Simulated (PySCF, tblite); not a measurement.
# C3H10AsBN2: geometry, infrared bands and NMR shifts

Aim: predict the infrared bands and NMR shifts of C3H10AsBN2 (`CC#[N+][B@@H-]([AsH2])NC`).

The runs use tblite 0.8.0 and PySCF 2.14.0, with density-fitted response routines of our own; the level of theory stands in each step. All values are computed, except where a source is named. Atoms count from 0, in the outputs and in this text.

## (1) The molecule as given

17 atoms, charge 0, multiplicity 1; geometry from: force field or distance geometry start.

Bonds of the start (Å): C0–C1 1.48, C1–N2 1.14, N2–B3 1.50, B3–As4 2.04, B3–N5 1.55, N5–C6 1.46, C0–H7 1.10, C0–H8 1.11, C0–H9 1.10, B3–H10 1.20, As4–H11 1.56, As4–H12 1.56, N5–H13 1.05, C6–H14 1.11, C6–H15 1.13, C6–H16 1.11.

## (2) Relaxing the molecule with GFN2-xTB

What the job is given:

```
{"job": {"kind": "relax", "xc": "GFN2-xTB", "basis": "xTB"}, "charge": 0, "multiplicity": 1}
C      2.953700    -0.475500     0.380500
C      1.534800    -0.064200     0.353000
N      0.436900     0.247200     0.350700
B     -1.004900     0.669200     0.317900
As    -1.130600     2.671000    -0.053500
N     -1.775500    -0.115200    -0.772200
C     -1.980700    -1.507900    -0.387700
H      3.049100    -1.485400    -0.045600
H      3.319600    -0.480300     1.428600
H      3.539100     0.241800    -0.214900
H     -1.492200     0.457600     1.395900
H     -0.010100     3.007500     0.975500
H     -0.107500     2.580500    -1.226900
H     -1.190900    -0.104800    -1.646300
H     -1.015900    -2.026700    -0.223200
H     -2.602800    -1.571600     0.550100
H     -2.528900    -2.031300    -1.191800
```

Command:

```
$ OMP_NUM_THREADS=1 python probes_run.py task.json out
```

This one command runs all jobs of the session in turn.

Standard output:

```text
step      E/eV     max force
  0    -569.31198    3.200
  1    -569.23777    6.524
  2    -569.45827    0.956
  3    -569.49282    0.635
  4    -569.51675    0.682
  5    -569.53388    0.391
  6    -569.55324    0.350
  7    -569.57041    0.448
  8    -569.58039    0.304
  9    -569.58578    0.164
 10    -569.58900    0.150
 11    -569.59163    0.133
 12    -569.59381    0.162
 13    -569.59635    0.182
 14    -569.59947    0.149
 15    -569.60249    0.135
 16    -569.60492    0.144
 17    -569.60699    0.161
 18    -569.60892    0.139
 19    -569.61092    0.115
 20    -569.61280    0.096
 21    -569.61434    0.124
 22    -569.61582    0.135
 23    -569.61760    0.127
 24    -569.61951    0.118
 25    -569.62124    0.101
 26    -569.62279    0.090
 27    -569.62444    0.103
 28    -569.62651    0.158
 29    -569.62888    0.165
 30    -569.63096    0.118
 31    -569.63254    0.088
 32    -569.63393    0.073
 33    -569.63524    0.088
 34    -569.63628    0.084
 35    -569.63700    0.063
 36    -569.63758    0.053
 37    -569.63813    0.070
 38    -569.63863    0.065
 39    -569.63905    0.057
 40    -569.63944    0.044
 41    -569.63981    0.038
 42    -569.64011    0.037
 43    -569.64030    0.032
 44    -569.64041    0.026
 45    -569.64053    0.030
 46    -569.64066    0.039
 47    -569.64080    0.036
 48    -569.64094    0.028
 49    -569.64108    0.030
 50    -569.64122    0.028
 51    -569.64136    0.027
 52    -569.64148    0.025
 53    -569.64158    0.024
 54    -569.64168    0.025
 55    -569.64179    0.025
 56    -569.64192    0.031
 57    -569.64206    0.032
 58    -569.64218    0.022
 59    -569.64225    0.016
 60    -569.64229    0.015
 61    -569.64233    0.016
 62    -569.64238    0.019
 63    -569.64244    0.016
 64    -569.64248    0.015
 65    -569.64252    0.015
 66    -569.64255    0.014
 67    -569.64259    0.016
 68    -569.64263    0.017
 69    -569.64267    0.013
 70    -569.64269    0.015
 71    -569.64273    0.015
 72    -569.64277    0.017
 73    -569.64282    0.017
 74    -569.64287    0.016
 75    -569.64292    0.014
 76    -569.64296    0.013
 77    -569.64299    0.012
 78    -569.64301    0.011
 79    -569.64302    0.010
 80    -569.64304    0.011
 81    -569.64307    0.012
 82    -569.64311    0.015
 83    -569.64316    0.018
 84    -569.64321    0.015
 85    -569.64325    0.011
 86    -569.64326    0.010
 87    -569.64328    0.008
```

The steps of the relaxation: (not every step is listed) (the energy doesn't fall at every step)

```
step  energy from step 0 (eV)  largest force (eV/Å)
   0                   0.0000                3.2000
   1                   0.0742                6.5244
   2                  -0.1463                0.9558
   3                  -0.1808                0.6349
   4                  -0.2048                0.6820
   5                  -0.2219                0.3908
   6                  -0.2413                0.3501
   7                  -0.2584                0.4481
   8                  -0.2684                0.3038
  15                  -0.2905                0.1354
  22                  -0.3038                0.1347
  29                  -0.3169                0.1652
  36                  -0.3256                0.0533
  43                  -0.3283                0.0316
  50                  -0.3292                0.0284
  57                  -0.3301                0.0324
  64                  -0.3305                0.0154
  71                  -0.3308                0.0152
  78                  -0.3310                0.0110
  82                  -0.3311                0.0150
  83                  -0.3312                0.0181
  84                  -0.3312                0.0148
  85                  -0.3313                0.0107
  86                  -0.3313                0.0099
  87                  -0.3313                0.0084
```

Distances of close pairs at the start and the end, largest changes first:

```csv
bond,before (Å),after (Å),change (Å)
B3–As4,2.040,2.102,+0.063
B3–N5,1.548,1.493,-0.055
C0–C1,1.478,1.432,-0.045
As4–H11,1.558,1.517,-0.041
As4–H12,1.559,1.521,-0.038
C6–H15,1.127,1.089,-0.038
N5–H13,1.052,1.014,-0.038
C0–H8,1.110,1.091,-0.020
```

The final coordinates are the input of the step that follows.

## (3) Infrared spectrum with GFN2-xTB

What the job is given:

```
{"job": {"kind": "ir", "xc": "GFN2-xTB", "basis": "xTB"}, "charge": 0, "multiplicity": 1}
C      2.839395    -0.374352     0.312700
C      1.461277    -0.061489     0.544874
N      0.358598     0.260767     0.699196
B     -1.059193     0.629974     0.457334
As    -0.949796     2.639937    -0.149522
N     -1.586800    -0.195204    -0.669865
C     -1.971793    -1.566777    -0.440633
H      2.919243    -1.345794    -0.177013
H      3.371260    -0.414052     1.263884
H      3.299003     0.386605    -0.321644
H     -1.664057     0.513916     1.471911
H      0.138063     3.040703     0.829213
H      0.144034     2.414539    -1.182096
H     -1.043841    -0.119852    -1.522952
H     -1.117263    -2.240500    -0.254910
H     -2.622759    -1.603798     0.431920
H     -2.522368    -1.952594    -1.302305
```

Standard output:

```text
mode    cm-1     km/mol
  1      39.2      0.57
  2      41.9      1.95
  3      83.9      4.21
  4     106.3      3.37
  5     129.5      0.39
  6     154.5      0.57
  7     188.8      2.38
  8     218.6      2.50
  9     269.6      5.14
 10     306.4      1.04
 11     324.0      9.07
 12     420.5     16.98
 13     527.1     11.29
 14     597.0     37.55
 15     643.5     37.75
 16     670.0     39.87
 17     716.0     24.48
 18     907.9     37.84
 19     927.6     37.97
 20     993.6     23.23
 21    1000.3      6.99
 22    1006.0      3.86
 23    1023.5    146.75
 24    1053.7    181.33
 25    1096.3     46.01
 26    1125.4      4.52
 27    1147.1     56.65
 28    1370.1     16.88
 29    1374.6     30.39
 30    1417.9     15.32
 31    1419.0     18.05
 32    1421.2      6.07
 33    1493.4      6.91
 34    1507.7      0.25
 35    1783.9    941.70
 36    1813.2    762.47
 37    2297.5    215.36
 38    2474.5    194.52
 39    2803.5    102.69
 40    2958.0     78.58
 41    2973.1      7.19
 42    2996.2      2.28
 43    3003.4      3.08
 44    3012.2     34.08
 45    3366.4     30.37
```

Which atoms move in the most intense modes:

| cm⁻¹ | km/mol | atoms |
| --- | --- | --- |
| 1024 | 146.8 | H12 47 %, H11 47 % |
| 1054 | 181.3 | N2 27 %, C0 25 %, H10 18 %, C1 12 % |
| 1784 | 941.7 | H12 97 % |
| 1813 | 762.5 | H11 97 % |
| 2298 | 215.4 | C1 60 %, N2 38 % |
| 2474 | 194.5 | H10 93 % |
| 2804 | 102.7 | H14 92 % |
| 2958 | 78.6 | H16 93 % |

## (4) Shielding tensors: PBE0/pcSseg-1

Same as in step 3 but for these lines:

```diff
@@ -1,2 +1,2 @@
-{"job": {"kind": "ir", "xc": "GFN2-xTB", "basis": "xTB"}, "charge": 0, "multiplicity": 1}
+{"job": {"kind": "nmr", "xc": "PBE0", "basis": "pcSseg-1"}, "charge": 0, "multiplicity": 1}
 C      2.839395    -0.374352     0.312700
```

With the program's defaults for keys left out, this is: GIAO PBE0/pcSseg-1 NMR shielding, non-relativistic, gas phase.

Standard output:

```text
coarse grid: 63016 points
cycle   1  E = -2489.5994468056  dE = -3.451e-02  |g| = 8.589e-01  |ddm| = 3.702e+00
cycle   2  E = -2489.2036708182  dE =  3.958e-01  |g| = 1.432e+00  |ddm| = 2.112e+00
cycle   3  E = -2489.6753284589  dE = -4.717e-01  |g| = 3.901e-01  |ddm| = 1.789e+00
cycle   4  E = -2489.7064702232  dE = -3.114e-02  |g| = 9.345e-02  |ddm| = 3.170e-01
cycle   5  E = -2489.7069563983  dE = -4.862e-04  |g| = 6.812e-02  |ddm| = 1.154e-01
cycle   6  E = -2489.7079355132  dE = -9.791e-04  |g| = 1.365e-02  |ddm| = 5.265e-02
cycle   7  E = -2489.7079700530  dE = -3.454e-05  |g| = 2.617e-03  |ddm| = 1.315e-02
cycle   8  E = -2489.7079718927  dE = -1.840e-06  |g| = 4.630e-04  |ddm| = 3.848e-03
final grid: 133616 points
cycle   9  E = -2489.7079486340  dE = -8.607e-08  |g| = 5.882e-04  |ddm| = 4.372e-03
cycle  10  E = -2489.7079484639  dE =  1.702e-07  |g| = 1.085e-03  |ddm| = 1.127e-03
cycle  11  E = -2489.7079487091  dE = -2.453e-07  |g| = 2.097e-04  |ddm| = 6.934e-04
cycle  12  E = -2489.7079487190  dE = -9.840e-09  |g| = 2.868e-05  |ddm| = 1.706e-04
cycle  13  E = -2489.7079487192  dE = -1.928e-10  |g| = 1.115e-05  |ddm| = 3.757e-05
converged SCF energy = -2489.7079487192

GIAO shielding tensors (ppm)
atom      isotropic    diamagn.    paramagn.     s11        s22        s33       span
  0 C      182.743     249.514     -66.771    173.272    176.382    198.575     25.302
  1 C       50.000     273.727    -223.727    -16.238     -4.648    170.886    187.124
  2 N       28.180     335.430    -307.250   -139.661   -122.757    346.959    486.620
  3 B      121.524     189.875     -68.351    109.921    121.333    133.318     23.397
  4 As    1712.505    2877.754   -1165.249   1529.112   1643.931   1964.472    435.360
  5 N      216.493     322.100    -105.607    180.337    203.186    265.956     85.619
  6 C      148.622     243.962     -95.341    130.372    130.714    184.780     54.408
  7 H       29.042      28.721       0.321     23.949     27.278     35.899     11.951
  8 H       29.152      26.035       3.118     24.263     26.714     36.480     12.217
  9 H       29.081      28.123       0.958     24.209     27.699     35.335     11.126
 10 H       29.174      30.792      -1.618     27.892     28.077     31.551      3.659
 11 H       29.676      30.666      -0.990     23.601     25.272     40.155     16.554
 12 H       30.205      31.785      -1.581     24.874     26.567     39.173     14.298
 13 H       32.749      35.620      -2.871     23.478     35.494     39.274     15.795
 14 H       28.783      31.242      -2.459     23.250     27.702     35.397     12.147
 15 H       29.163      28.881       0.282     25.280     26.984     35.224      9.943
 16 H       28.700      27.936       0.764     23.700     26.473     35.927     12.227
```

It took 69 s on 1 thread of Arm Neoverse N1, shared host; peak memory 0.99 GiB.

The references, computed at this level on geometries of the same kind, shield at (ppm): ¹H TMS 31.72, ¹³C TMS 186.9, ¹⁵N NH3 267.7, ¹¹B BF3·OEt2 100.1, ⁷⁵As AsH3 1989. Their shielding less the atom's gives the shift. The references are single molecules in the gas phase, so shifts against H2O, NH3, PH3, H3PO4 or CFCl3 are not on the usual liquid scales and can be off by tens of ppm. Shifts against hydride references such as AlH4− lie on their own scale. Atoms listed in one row are averaged.

| atoms | environment | σ (ppm) | δ (ppm) |
| --- | --- | --- | --- |
| C1 | nitrilium-type carbon | 50.0 | 136.9 |
| C6 | methyl carbon bonded to N | 148.6 | 38.3 |
| C0 | methyl carbon α to a nitrile | 182.7 | 4.2 |
| H14, H15, H16 | hydrogen on a methyl carbon bonded to N | 28.88 | 2.84 |
| H7, H8, H9 | hydrogen on a methyl carbon α to a nitrile | 29.09 | 2.63 |
| H10 | hydrogen on a boron bonded to As, 2 N | 29.17 | 2.54 |
| H11, H12 | hydrogen on an arsenic bonded to B | 29.94 | 1.78 |
| H13 | hydrogen on a nitrogen bonded to C, B | 32.75 | -1.03 |
| N2 | donor nitrogen of a Lewis adduct | 28.2 | 239.5 |
| N5 | nitrogen bonded to C, B, H | 216.5 | 51.2 |
| B3 | boron bonded to As, 2 N, H | 121.5 | -21.5 |
| As4 | arsenic bonded to B, 2 H | 1713 | 276 |

The run also stored atomic charges by several schemes (e):

```
atoms  Mulliken    IAO  Hirshfeld  ESP fit
   C0     -0.18  -0.45      -0.07    -0.60
   C1      0.19   0.21       0.17     0.53
   N2     -0.30  -0.01      -0.02    -0.45
   B3      0.25  -0.14       0.00     0.57
  As4     -0.21   0.08       0.01    -0.35
   N5     -0.56  -0.47      -0.23    -0.70
   C6     -0.10  -0.29      -0.08    -0.13
```

Mayer bond orders: C0–C1 1.06, C1–N2 2.59, N2–B3 0.67, B3–As4 0.85, B3–N5 0.97, N5–C6 1.02.

## (5) Results

| quantity | value |
| --- | --- |
| strongest single infrared mode (GFN2-xTB) | 1784 cm⁻¹, 942 km/mol |
| zero-point energy (GFN2-xTB) | 78.9 kcal/mol |
| ¹³C shifts against TMS (PBE0/pcSseg-1) | 136.9, 38.3, 4.2 ppm |
| ¹H shifts against TMS (PBE0/pcSseg-1, means over atoms taken as alike) | 2.84, 2.63, 2.54, 1.78, -1.03 ppm |
| ¹⁵N shifts against NH3 (PBE0/pcSseg-1) | 239.5, 51.2 ppm |
| ¹¹B shifts against BF3·OEt2 (PBE0/pcSseg-1) | -21.5 ppm |
| ⁷⁵As shifts against AsH3 (PBE0/pcSseg-1) | 276 ppm |

What this shows: Over 87 steps the energy fell by 0.331 eV; of the close pairs, B3–As4 changed most, 2.040 to 2.102 Å. All 45 modes are real, so the xTB geometry is a minimum. The strongest single mode, at 1784 cm⁻¹, moves mainly H12. Unscaled tight-binding wavenumbers are off by several per cent, some by more. Its intensities can rank the bands wrongly. The most deshielded hydrogen is H14, H15, H16 (mean) (hydrogen on a methyl carbon bonded to N), at 2.84 ppm: its carbon carries N, an electronegative neighbour. At PBE0/pcSseg-1: The widest tensor belongs to N2: span 487 ppm, with a paramagnetic part of -307 ppm. Spin-orbit coupling is left out, which matters for shieldings and couplings at and beside the heavy atoms.
